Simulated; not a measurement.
# Si62P (P with a vacancy beside it in Si, 64 sites): the cost of one run

Method: DFT PBE, scalar-relativistic, plane waves, PAW.

### Step 1. The starting structure

The structure is triclinic, space group P1 (No. 1). The conventional cell has a = 10.939 Å, b = 10.939 Å, c = 10.939 Å, α = 90.00°, β = 90.00°, γ = 90.00°. P (site symmetry 1) has 3 Si at 2.38 to 2.48 Å as nearest neighbours. Si (site symmetry 1) is surrounded by 3 Si at 2.34 to 2.37 Å. Si (site symmetry 1) is surrounded by 4 Si at 2.33 to 2.37 Å. Around Si (site symmetry 1) lie 3 Si at 2.31 to 2.41 Å. Around Si (site symmetry 1) lie 3 Si at 2.32 to 2.42 Å. Around Si (site symmetry 1) lie 4 Si at 2.35 to 2.44 Å. Around Si (site symmetry 1) lie 4 Si at 2.36 to 2.43 Å. Si (site symmetry 1) has 4 Si at 2.31 to 2.39 Å as nearest neighbours. Only part of the 63 independent sites is listed.

The input asks for a charge of +1 e on the cell.

As a file:

```
CELL_PARAMETERS angstrom
10.93940 0.00000 0.00000
0.00000 10.93940 0.00000
0.00000 0.00000 10.93940
ATOMIC_POSITIONS crystal
P 0.00491 0.00120 0.00026
Si 0.99489 0.24924 0.24903
Si 0.87477 0.12328 0.37488
Si 0.24869 0.99640 0.25243
Si 0.25242 0.25469 0.00014
Si 0.12389 0.37350 0.37076
Si 0.37769 0.12198 0.37175
Si 0.37444 0.37908 0.12565
Si 0.99719 0.99804 0.50171
Si 0.99956 0.24789 0.74937
Si 0.25204 0.00542 0.74659
Si 0.24828 0.24780 0.49337
Si 0.12247 0.12219 0.62808
Si 0.12464 0.37055 0.87677
Si 0.37402 0.12022 0.87336
Si 0.37339 0.37260 0.62508
Si 0.99383 0.49927 0.00278
Si 0.00234 0.75304 0.25307
Si 0.25408 0.49693 0.25232
Si 0.24490 0.74835 0.99475
Si 0.12787 0.62866 0.12446
Si 0.12987 0.87315 0.37541
Si 0.37542 0.62208 0.37620
Si 0.38032 0.87219 0.12747
Si 0.99958 0.50485 0.50133
Si 0.00185 0.75176 0.75068
Si 0.24617 0.50382 0.74624
Si 0.25065 0.75168 0.49770
Si 0.12540 0.62820 0.62493
Si 0.12256 0.86700 0.87233
Si 0.37338 0.62358 0.87237
Si 0.37603 0.87342 0.62470
Si 0.50186 0.99765 0.99918
Si 0.50592 0.25240 0.24645
Si 0.74978 0.00155 0.25338
Si 0.75041 0.24854 0.99800
Si 0.62677 0.12586 0.12358
Si 0.62448 0.37386 0.37699
Si 0.87311 0.37633 0.12734
Si 0.50133 0.99771 0.50369
Si 0.49814 0.25117 0.74793
Si 0.74522 0.00062 0.75079
Si 0.74979 0.25076 0.49822
Si 0.62298 0.12454 0.63024
Si 0.62723 0.37357 0.87653
Si 0.87369 0.12375 0.87736
Si 0.87356 0.37040 0.62251
Si 0.50024 0.50035 0.00340
Si 0.49804 0.75201 0.25117
Si 0.74959 0.50229 0.25135
Si 0.74764 0.75294 0.99665
Si 0.62516 0.62501 0.12616
Si 0.62301 0.87490 0.37461
Si 0.87773 0.62282 0.37520
Si 0.87428 0.87144 0.13234
Si 0.49980 0.49592 0.50386
Si 0.49706 0.75102 0.75237
Si 0.74822 0.49882 0.74852
Si 0.74965 0.74555 0.49661
Si 0.62461 0.62785 0.62673
Si 0.62974 0.87690 0.87360
Si 0.87466 0.61943 0.87237
Si 0.87220 0.87574 0.62678
```

### Step 2. Relaxing the atoms: Si62P defect cell, no spin, charge +1

The input, input.yaml:

```yaml
crystal:
  lattice:
    - [10.9394, 0.0, 0.0]
    - [0.0, 10.9394, 0.0]
    - [0.0, 0.0, 10.9394]
  atoms:
    - { symbol: P, position: [0.0049051003, 0.0011970762, 0.0002646328] }
    - { symbol: Si, position: [-0.0051104065, 0.2492392959, 0.2490271158] }
    - { symbol: Si, position: [0.8747730914, 0.1232805254, 0.3748798339] }
    - { symbol: Si, position: [0.2486912865, -0.0036031174, 0.2524259714] }
    - { symbol: Si, position: [0.2524169096, 0.2546883003, 0.0001372113] }
    - { symbol: Si, position: [0.1238902204, 0.3735044154, 0.3707589704] }
    - { symbol: Si, position: [0.3776940255, 0.1219804533, 0.3717501512] }
    - { symbol: Si, position: [0.3744360297, 0.3790755846, 0.1256491661] }
    - { symbol: Si, position: [-0.0028076087, -0.0019552988, 0.5017146598] }
    - { symbol: Si, position: [-0.0004401888, 0.247891558, 0.7493691682] }
    - { symbol: Si, position: [0.252043228, 0.0054192482, 0.7465881401] }
    - { symbol: Si, position: [0.2482821263, 0.2477957673, 0.4933659529] }
    - { symbol: Si, position: [0.1224666105, 0.1221921428, 0.6280823755] }
    - { symbol: Si, position: [0.1246382409, 0.3705483332, 0.8767734303] }
    - { symbol: Si, position: [0.3740229699, 0.1202196436, 0.8733637595] }
    - { symbol: Si, position: [0.3733858501, 0.372603482, 0.6250814866] }
    - { symbol: Si, position: [-0.0061655788, 0.499265695, 0.0027785348] }
    - { symbol: Si, position: [0.0023386964, 0.7530390721, 0.2530697954] }
    - { symbol: Si, position: [0.2540794097, 0.4969331937, 0.2523195973] }
    - { symbol: Si, position: [0.2448967324, 0.7483466595, -0.0052502113] }
    - { symbol: Si, position: [0.1278744196, 0.6286576169, 0.1244586138] }
    - { symbol: Si, position: [0.1298667524, 0.8731496403, 0.3754130488] }
    - { symbol: Si, position: [0.3754194354, 0.6220815714, 0.3762010164] }
    - { symbol: Si, position: [0.3803174172, 0.8721892493, 0.1274663284] }
    - { symbol: Si, position: [-0.0004237166, 0.5048529919, 0.5013267319] }
    - { symbol: Si, position: [0.0018544428, 0.7517637986, 0.7506830906] }
    - { symbol: Si, position: [0.246172285, 0.5038164696, 0.7462411037] }
    - { symbol: Si, position: [0.2506542311, 0.7516840332, 0.4977021255] }
    - { symbol: Si, position: [0.1253978186, 0.6282027779, 0.6249338964] }
    - { symbol: Si, position: [0.122562963, 0.8670039369, 0.8723348433] }
    - { symbol: Si, position: [0.373379037, 0.623583787, 0.872367325] }
    - { symbol: Si, position: [0.3760346872, 0.8734239307, 0.6246998345] }
    - { symbol: Si, position: [0.5018622729, -0.0023459344, -0.0008232794] }
    - { symbol: Si, position: [0.5059184672, 0.2523976243, 0.24645263] }
    - { symbol: Si, position: [0.74978132, 0.0015480342, 0.2533826473] }
    - { symbol: Si, position: [0.7504085774, 0.2485449417, -0.0020033822] }
    - { symbol: Si, position: [0.6267690056, 0.1258585307, 0.1235831547] }
    - { symbol: Si, position: [0.6244814935, 0.3738586266, 0.3769872872] }
    - { symbol: Si, position: [0.8731078651, 0.3763339337, 0.1273351892] }
    - { symbol: Si, position: [0.5013334808, -0.0022878033, 0.5036884814] }
    - { symbol: Si, position: [0.4981400826, 0.2511694473, 0.7479340692] }
    - { symbol: Si, position: [0.7452169856, 0.0006190932, 0.7507871597] }
    - { symbol: Si, position: [0.7497876274, 0.2507570849, 0.4982218105] }
    - { symbol: Si, position: [0.6229775906, 0.1245390329, 0.630235964] }
    - { symbol: Si, position: [0.6272345317, 0.3735739846, 0.8765322043] }
    - { symbol: Si, position: [0.873688142, 0.1237460168, 0.8773564839] }
    - { symbol: Si, position: [0.8735595243, 0.3704047718, 0.6225140464] }
    - { symbol: Si, position: [0.5002424682, 0.5003510462, 0.0034049852] }
    - { symbol: Si, position: [0.4980363846, 0.7520059576, 0.251168163] }
    - { symbol: Si, position: [0.7495913475, 0.5022922022, 0.2513495774] }
    - { symbol: Si, position: [0.7476352218, 0.7529389654, -0.0033481779] }
    - { symbol: Si, position: [0.6251634882, 0.6250067028, 0.1261645128] }
    - { symbol: Si, position: [0.6230105852, 0.8749041719, 0.3746143663] }
    - { symbol: Si, position: [0.8777343959, 0.6228172989, 0.3751994959] }
    - { symbol: Si, position: [0.8742835791, 0.8714402619, 0.1323389193] }
    - { symbol: Si, position: [0.4998046903, 0.4959230175, 0.5038629915] }
    - { symbol: Si, position: [0.4970640469, 0.7510170667, 0.7523662141] }
    - { symbol: Si, position: [0.7482217525, 0.4988183354, 0.7485183732] }
    - { symbol: Si, position: [0.7496452429, 0.7455505937, 0.4966114139] }
    - { symbol: Si, position: [0.62461391, 0.6278492023, 0.6267324831] }
    - { symbol: Si, position: [0.6297427211, 0.8769033556, 0.8735982897] }
    - { symbol: Si, position: [0.8746631166, 0.6194318878, 0.8723651888] }
    - { symbol: Si, position: [0.8722017864, 0.8757420702, 0.626776596] }
total_charge: 1
scf:
  occupations: { method: gaussian, width: 0.01 }
output:
  forces: true
  stress: false
  eigenvalues: true
kpoints:
  mp_grid: { grid: [2, 2, 2], shift: [0.5, 0.5, 0.5] }
hamiltonian:
  xc: pbe
relax:
  f_tol: 0.015
  max_steps: 120
```

Run with:

```sh
$ dft run input.yaml --threads 8 --pin off --max-ram 24576MiB --backend cpu --events-out ev --progress --plain --runs-dir out
```

Q: Estimate wall time and peak memory on 8 threads of AMD EPYC 9R14 (Zen 4), shared host.

About 92 s, with a peak of 4.5 GiB.
